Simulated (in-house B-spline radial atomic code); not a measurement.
**Sg³⁵⁺: excited configurations in jj coupling**

How much energy does it take to promote electrons of Sg³⁵⁺ to other shells? Each configuration is solved by itself and compared with the reference.

The numbers are computed with in-house B-spline radial atomic code version 1 (Dirac-Hartree-Fock, average of configuration, Fermi nucleus, basis-set limit), except any that are marked as measured or tabulated.

### Step 1. What is computed

| Quantity | Value |
| --- | --- |
| element | seaborgium (Z = 106) |
| charge | +35 |
| electrons | 71 |
| configuration | 1s2 2s2 2p6 3s2 3p6 3d10 4s2 4p6 4d10 4f14 5s2 5p6 5d-3 |
| Hamiltonian | Dirac-Coulomb |
| nucleus | Fermi, rms radius 5.967 fm |

In configurations, a minus sign after the shell means j = l − 1/2 and a plus sign j = l + 1/2; the count of electrons follows.

The run's settings:

```ini
Z = 106
electrons = 71.0
configuration = 1s2 2s2 2p6 3s2 3p6 3d10 4s2 4p6 4d10 4f14 5s2 5p6 5d-3
hamiltonian = dirac
method = hf
spin_polarised = False
nucleus = fermi
rms_radius = 5.966643181944908
mass_number = 269
atomic_mass = 269.128495
speed_of_light = 137.035999084
```

This reference run was done before. Its total energy is -40164.384704 hartree, and its levels are (the highest eight at most):

| orbital | occupation | energy (eV) | <r> (bohr) |
| --- | --- | --- | --- |
| 4d3/2 | 4 | -2438.98 | 0.2778 |
| 4d5/2 | 6 | -2340.76 | 0.2886 |
| 4f5/2 | 6 | -1887.31 | 0.2674 |
| 4f7/2 | 8 | -1858.85 | 0.2722 |
| 5s1/2 | 2 | -1616.44 | 0.4841 |
| 5p1/2 | 2 | -1515.60 | 0.4907 |
| 5p3/2 | 4 | -1331.46 | 0.5500 |
| 5d3/2 | 3 | -1183.64 | 0.5656 |

### Step 2. 1s2 2s2 2p6 3s2 3p6 3d10 4s2 4p6 4d10 4f14 5s2 5p6 5d+2 6f+1

The settings differ from step 1 so:

```diff
@@ -2,3 +2,3 @@
 electrons = 71.0
-configuration = 1s2 2s2 2p6 3s2 3p6 3d10 4s2 4p6 4d10 4f14 5s2 5p6 5d-3
+configuration = 1s2 2s2 2p6 3s2 3p6 3d10 4s2 4p6 4d10 4f14 5s2 5p6 5d+2 6f+1
 hamiltonian = dirac
```

From the run's result record (rounded, not every field):

```text
{
  "status": "converged",
  "iterations": 9,
  "energy [hartree]": {"total": -40141.4788682, "kinetic": 54286.7746118, "nuclear": -105318.686744, "coulomb": 11449.1697397, "exact_exchange": -558.736475379},
  "breit [hartree]": {"gaunt": 71.07939, "retardation": -7.294686, "frequency_dependence": -1.991461},
  "qed [hartree]": {"self_energy": 65.0995, "uehling": -20.79341, "wichmann_kroll": 1.268055},
  "recoil [hartree]": 0.04261249,
  "total_with_corrections [hartree]": -40034.0688692,
  "orbitals [hartree, bohr; first row names the columns]": [
    ["name", "occ", "eps", "<r>"],
    ["1s1/2", 2.0, -6146.1958, 0.010878],
    ["2s1/2", 2.0, -1258.1745, 0.044685],
    ["2p1/2", 2.0, -1220.7288, 0.035284],
    ["2p3/2", 4.0, -927.5655, 0.047582],
    ["3s1/2", 2.0, -365.81176, 0.11738],
    ["3p1/2", 2.0, -348.45677, 0.10921],
    ["3p3/2", 4.0, -277.73254, 0.13097],
    ["3d3/2", 4.0, -251.21345, 0.11214],
    ["3d5/2", 6.0, -238.4283, 0.11823],
    ["4s1/2", 2.0, -131.6289, 0.25117],
    ["4p1/2", 2.0, -123.33942, 0.24736],
    ["4p3/2", 4.0, -103.15557, 0.28564],
    ["4d3/2", 4.0, -90.25056, 0.27774],
    ["4d5/2", 6.0, -86.804748, 0.28825],
    ["4f5/2", 6.0, -70.052669, 0.26699],
    ["4f7/2", 8.0, -69.073101, 0.27191],
    ["5s1/2", 2.0, -59.941994, 0.48274],
    ["5p1/2", 2.0, -55.888589, 0.48835],
    ["5p3/2", 4.0, -49.558387, 0.54787],
    ["5d5/2", 2.0, -42.883057, 0.57868],
    ["6f7/2", 1.0, -22.743335, 1.0329]
  ],
  "sum_r [bohr^k]": {"-1": 994.081, "1": 17.5882, "2": 7.418421},
  "energy_minus_base [hartree]": 22.9058357,
  "energy_minus_base_with_corrections [hartree]": 22.8463452
}
```

It took 0.69 s on 1 thread, shared host.

energy_minus_base is the energy less that of the reference run.

### Step 3. Run with 1s2 2s2 2p6 3s2 3p6 3d10 4s2 4p6 4d10 4f14 5s2 5p6 5d+3

The settings differ from step 2 so:

```diff
@@ -2,3 +2,3 @@
 electrons = 71.0
-configuration = 1s2 2s2 2p6 3s2 3p6 3d10 4s2 4p6 4d10 4f14 5s2 5p6 5d+2 6f+1
+configuration = 1s2 2s2 2p6 3s2 3p6 3d10 4s2 4p6 4d10 4f14 5s2 5p6 5d+3
 hamiltonian = dirac
```

Result record:

```text
{
  "status": "converged",
  "iterations": 9,
  "energy [hartree]": {"total": -40161.1662678, "kinetic": 54305.9017348, "nuclear": -105402.276645, "coulomb": 11495.6583063, "exact_exchange": -560.449663893},
  "breit [hartree]": {"gaunt": 71.10626, "retardation": -7.299746, "frequency_dependence": -1.99167},
  "qed [hartree]": {"self_energy": 65.09803, "uehling": -20.7924, "wichmann_kroll": 1.267994},
  "recoil [hartree]": 0.0426128,
  "total_with_corrections [hartree]": -40053.7351852,
  "orbitals [hartree, bohr; first row names the columns]": [
    ["name", "occ", "eps", "<r>"],
    ["1s1/2", 2.0, -6145.3953, 0.010877],
    ["2s1/2", 2.0, -1257.3902, 0.044686],
    ["2p1/2", 2.0, -1219.9302, 0.035285],
    ["2p3/2", 4.0, -926.79179, 0.047584],
    ["3s1/2", 2.0, -365.10861, 0.11739],
    ["3p1/2", 2.0, -347.74664, 0.10922],
    ["3p3/2", 4.0, -277.03777, 0.13098],
    ["3d3/2", 4.0, -250.50186, 0.11216],
    ["3d5/2", 6.0, -237.72766, 0.11824],
    ["4s1/2", 2.0, -130.99562, 0.25123],
    ["4p1/2", 2.0, -122.69858, 0.24743],
    ["4p3/2", 4.0, -102.53709, 0.28576],
    ["4d3/2", 4.0, -89.620588, 0.27791],
    ["4d5/2", 6.0, -86.201532, 0.28839],
    ["4f5/2", 6.0, -69.423032, 0.26723],
    ["4f7/2", 8.0, -68.445764, 0.27221],
    ["5s1/2", 2.0, -59.464886, 0.48393],
    ["5p1/2", 2.0, -55.390564, 0.48959],
    ["5p3/2", 4.0, -49.18129, 0.54965],
    ["5d5/2", 3.0, -42.451797, 0.58125]
  ],
  "sum_r [bohr^k]": {"-1": 994.8695, "1": 17.16011, "2": 6.619441},
  "energy_minus_base [hartree]": 3.21843609,
  "energy_minus_base_with_corrections [hartree]": 3.18002919
}
```

It took 0.62 s on 1 thread, shared host.

### Step 4. Configuration 1s2 2s2 2p6 3s2 3p6 3d10 4s2 4p6 4d10 4f14 5s2 5p6 5d-1 5d+2

The settings differ from step 3 so:

```diff
@@ -2,3 +2,3 @@
 electrons = 71.0
-configuration = 1s2 2s2 2p6 3s2 3p6 3d10 4s2 4p6 4d10 4f14 5s2 5p6 5d+3
+configuration = 1s2 2s2 2p6 3s2 3p6 3d10 4s2 4p6 4d10 4f14 5s2 5p6 5d-1 5d+2
 hamiltonian = dirac
```

Result record:

```text
{
  "status": "converged",
  "iterations": 9,
  "energy [hartree]": {"total": -40162.2136712, "kinetic": 54309.1302684, "nuclear": -105409.231472, "coulomb": 11497.7260861, "exact_exchange": -559.838553846},
  "breit [hartree]": {"gaunt": 71.11977, "retardation": -7.299695, "frequency_dependence": -1.990794},
  "qed [hartree]": {"self_energy": 65.0955, "uehling": -20.79227, "wichmann_kroll": 1.267986},
  "recoil [hartree]": 0.0426145,
  "total_with_corrections [hartree]": -40054.770554,
  "orbitals [hartree, bohr; first row names the columns]": [
    ["name", "occ", "eps", "<r>"],
    ["1s1/2", 2.0, -6145.3284, 0.010877],
    ["2s1/2", 2.0, -1257.3335, 0.044686],
    ["2p1/2", 2.0, -1219.8897, 0.035286],
    ["2p3/2", 4.0, -926.72246, 0.047584],
    ["3s1/2", 2.0, -365.06636, 0.11739],
    ["3p1/2", 2.0, -347.7103, 0.10923],
    ["3p3/2", 4.0, -276.9927, 0.13098],
    ["3d3/2", 4.0, -250.48374, 0.11215],
    ["3d5/2", 6.0, -237.67089, 0.11825],
    ["4s1/2", 2.0, -130.95824, 0.25123],
    ["4p1/2", 2.0, -122.68425, 0.2474],
    ["4p3/2", 4.0, -102.49494, 0.28579],
    ["4d3/2", 4.0, -89.624293, 0.27787],
    ["4d5/2", 6.0, -86.141746, 0.28845],
    ["4f5/2", 6.0, -69.401458, 0.26729],
    ["4f7/2", 8.0, -68.401287, 0.27222],
    ["5s1/2", 2.0, -59.444497, 0.48399],
    ["5p1/2", 2.0, -55.493046, 0.48997],
    ["5p3/2", 4.0, -49.09778, 0.54976],
    ["5d3/2", 1.0, -43.50252, 0.56531],
    ["5d5/2", 2.0, -42.424185, 0.58144]
  ],
  "sum_r [bohr^k]": {"-1": 994.9351, "1": 17.14653, "2": 6.601668},
  "energy_minus_base [hartree]": 2.1710327,
  "energy_minus_base_with_corrections [hartree]": 2.14466033
}
```

Run time: 0.67 s. Hardware: 1 thread, shared host.

### Step 5. All configurations in order

| net move | configuration | energy above the reference (eV) | with Breit, QED, recoil (eV) | largest <r> (bohr) |
| --- | --- | --- | --- | --- |
| 2×5d3/2 → 2×5d5/2 | 1s2 2s2 2p6 3s2 3p6 3d10 4s2 4p6 4d10 4f14 5s2 5p6 5d-1 5d+2 | 59.077 | 58.359 | 0.581 |
| 3×5d3/2 → 3×5d5/2 | 1s2 2s2 2p6 3s2 3p6 3d10 4s2 4p6 4d10 4f14 5s2 5p6 5d+3 | 87.578 | 86.533 | 0.581 |
| 3×5d3/2 → 2×5d5/2, 6f7/2 | 1s2 2s2 2p6 3s2 3p6 3d10 4s2 4p6 4d10 4f14 5s2 5p6 5d+2 6f+1 | 623.30 | 621.68 | 1.03 |

**Reading.** At the bottom stands 2×5d3/2 → 2×5d5/2 (59.077 eV), at the top 3×5d3/2 → 2×5d5/2, 6f7/2 (623.30 eV). These are averages over configurations, without correlation, not spectroscopic levels.
